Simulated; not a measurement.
# Si3C3F: the cost of one run

Method: DFT PBEsol, scalar-relativistic, plane waves, PAW.

The COD entry's cell or inner coordinates are ideal or old and differ from later refinements, so a difference from it is no clean test against experiment.

2 further runs of the same task are left out: 1 that didn't finish, 1 set aside as unsound or not needed. Runs told in other sessions of the task aren't counted.

## (1) The structure to begin with

The structure is orthorhombic, space group Pmm2 (No. 25). Conventional cell: a = 3.081 Å, b = 3.081 Å, c = 22.440 Å, α = 90.00°, β = 90.00°, γ = 90.00°. C (site symmetry mm2) is surrounded by 2 Si at 1.89 Å. Around Si (site symmetry mm2) lie 4 C at 1.89 Å. C (site symmetry mm2) has 4 Si at 1.87 to 1.89 Å in its first shell of neighbours. Si (site symmetry mm2) has 4 C at 1.87 to 1.89 Å in its first shell of neighbours. C (site symmetry mm2) is surrounded by 4 Si at 1.89 Å. Si (site symmetry mm2) has 1 F at 1.83 Å and 2 C at 1.89 Å in its first shell of neighbours. Around F (site symmetry mm2) lie 1 Si at 1.83 Å.

As a file:

```cif
data_structure
_symmetry_space_group_name_H-M 'Pmm2'
_symmetry_Int_Tables_number 25
_cell_length_a 3.0807
_cell_length_b 3.0807
_cell_length_c 22.4398
_cell_angle_alpha 90.000
_cell_angle_beta 90.000
_cell_angle_gamma 90.000
_cell_volume 212.97
loop_
_atom_site_label
_atom_site_type_symbol
_atom_site_symmetry_multiplicity
_atom_site_Wyckoff_symbol
_atom_site_fract_x
_atom_site_fract_y
_atom_site_fract_z
_atom_site_occupancy
C1 C 1 b 0.00000 0.50000 0.17825 1
Si1 Si 1 d 0.50000 0.50000 0.22679 1
C2 C 1 c 0.50000 0.00000 0.27533 1
Si2 Si 1 a 0.00000 0.00000 0.32273 1
C3 C 1 b 0.00000 0.50000 0.37154 1
Si3 Si 1 d 0.50000 0.50000 0.42067 1
F1 F 1 d 0.50000 0.50000 0.50222 1
```

This is the geometry of the first run shown, built on a cell relaxed beforehand with the same method.

## (2) What is varied

Atoms count from 1 in the order of the input.

F is moved along a line over the surface and along the normal, above a rigid substrate.

- position of F7 along the diagonal of the surface cell, from above Si6: 8 values from 0.00 to 3.81 Å, periodic
- height of F7 above the plane of Si6: 8 values from −0.30 to 3.43 Å

Nothing else is relaxed. Points are written as (first, second).

## (3) Grid point (0.00 Å, 1.83 Å)

A dipole layer in the vacuum cancels the field that periodic copies would set up if the slab's two faces differ.

input.yaml reads:

```yaml
crystal:
  lattice:
    - [3.0807229203, 0.0, 0.0]
    - [0.0, 3.0807229203, 0.0]
    - [0.0, 0.0, 22.4397802203]
  atoms:
    - { symbol: C, position: [0.0, 0.5, 0.1782548653] }
    - { symbol: Si, position: [0.5, 0.5, 0.2267936666] }
    - { symbol: C, position: [0.5, 0.0, 0.2753324679] }
    - { symbol: Si, position: [0.0, 0.0, 0.3227303214] }
    - { symbol: C, position: [0.0, 0.5, 0.3715446449] }
    - { symbol: Si, position: [0.5, 0.5, 0.4206716879] }
    - { symbol: F, position: [0.5, 0.5, 0.5022232887], spin: 1.0 }
basis:
  ecutwfc: 420
kpoints:
  mp_grid: { grid: [9, 9, 1] }
hamiltonian:
  xc: pbesol
  pseudopotentials: { kind: paw, paw: { folder: soft_1 } }
scf:
  occupations: { method: gaussian, width: 0.05 }
output:
  forces: true
  eigenvalues: true
  populations: true
magnetization:
  spin_polarized: true
efield:
  axis: 3
  dipole_correction: true
  ramp_width: 0.04
```

The run is started by

```
$ dft run input.yaml --threads 1 --pin off --max-ram 3072MiB --backend cpu --events-out ev --progress --plain --runs-dir out
```

What time and memory should one allow on 1 thread of Arm Neoverse V2, shared host?

About 67 s, with a peak of 0.49 GiB.
